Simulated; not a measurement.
H7OPSi2, SMILES O[SiH2][SiH2]P, a geometry optimisation

With the program, Python API.

Run as a notebook:

In [1]:
```python
import warnings

import dft
import numpy as np
```

In [2]:
```python
warnings.simplefilter("ignore", dft.DeckWarning)
```

In [3]:
```python
h7opsi2 = (
    dft.Crystal.molecule()
    .atom("O", [1.5132, -0.1881, -1.4388])
    .atom("Si", [1.2559, -0.2554, 0.202])
    .atom("Si", [-0.9795, -0.5677, 0.7155])
    .atom("P", [-2.2502, 0.9828, -0.2562])
    .atom("H", [2.4391, -0.2421, -1.7251])
    .atom("H", [2.0972, -1.3524, 0.7405])
    .atom("H", [1.7492, 1.0198, 0.7781])
    .atom("H", [-1.1967, -0.4777, 2.1846])
    .atom("H", [-1.4528, -1.8981, 0.2467])
    .atom("H", [-1.4755, 2.1086, 0.1077])
    .atom("H", [-1.6999, 0.8702, -1.555])
)
```

In [4]:
```python
calculation = h7opsi2.calculation()
calculation = calculation.basis(gaussian="6-31G*").functional("B3LYP")
symbols = [site.symbol for site in h7opsi2.cartesian_sites]
start = np.array([site.position_ang for site in h7opsi2.cartesian_sites], dtype=float)
def progress(event):
    if event["event"] == "relax_step":
        row = event["data"]
        print(f"step {row['step']:3d}  E = {row['lagrangian_ev']:.6f} eV  largest force component {row['allowed_force_max_ev_ang']:.4f} eV/A")
```

In [5]:
```python
data = calculation.relax(force_tolerance=0.01, max_steps=100).session().plan().execute(on_event=progress).report
end = np.array(data["positions_ang"])
```
```text
step   1  E = -27205.929731 eV  largest force component 0.9408 eV/A
step   2  E = -27205.963163 eV  largest force component 0.7948 eV/A
step   3  E = -27206.021518 eV  largest force component 0.3071 eV/A
step   4  E = -27206.024513 eV  largest force component 0.2109 eV/A
step   5  E = -27206.026196 eV  largest force component 0.0919 eV/A
step   6  E = -27206.027416 eV  largest force component 0.0063 eV/A
```

In [6]:
```python
for key in ("converged", "free_energy_ev", "reference_energy_ev", "n_frozen", "n_occupied", "n_virtual"):
    print(f"{key:22s} {data[key]}")
```
```text
converged              True
free_energy_ev         -27206.027698431655
reference_energy_ev    -27206.027698431655
n_frozen               0
n_occupied             [29, 29]
n_virtual              [57, 57]
```

In [7]:
```python
print("final positions (A) and the move of each atom")
for symbol, xyz, old in zip(symbols, end, start):
    print(f"{symbol:2s} {xyz[0]:10.5f} {xyz[1]:10.5f} {xyz[2]:10.5f}   {np.linalg.norm(xyz - old):7.4f}")
```
```text
final positions (A) and the move of each atom
O     1.46339   -0.24820   -1.43542    0.0781
Si    1.32991   -0.29839    0.23450    0.0915
Si   -0.95621   -0.55123    0.69333    0.0361
P    -2.31560    0.99109   -0.30542    0.0823
H     2.35380   -0.10950   -1.78808    0.1698
H     2.13672   -1.41568    0.81558    0.1058
H     1.83564    0.96259    0.86026    0.1323
H    -1.17212   -0.43989    2.16569    0.0489
H    -1.43942   -1.89739    0.27394    0.0304
H    -1.53232    2.12097    0.07366    0.0674
H    -1.70379    0.88553   -1.58803    0.0366
```

Total energies depend on the basis set; only differences at equal settings carry meaning. The end point is the stationary point reached from this start; no frequency run checks that it is a minimum, and the basis set is modest. b3lyp holds the VWN-RPA fit, as in Gaussian; the form of ORCA and Turbomole is b3lyp5. It ran for 35 s on 1 thread of Arm Neoverse V1 (shared host), peak memory 0.23 GiB.
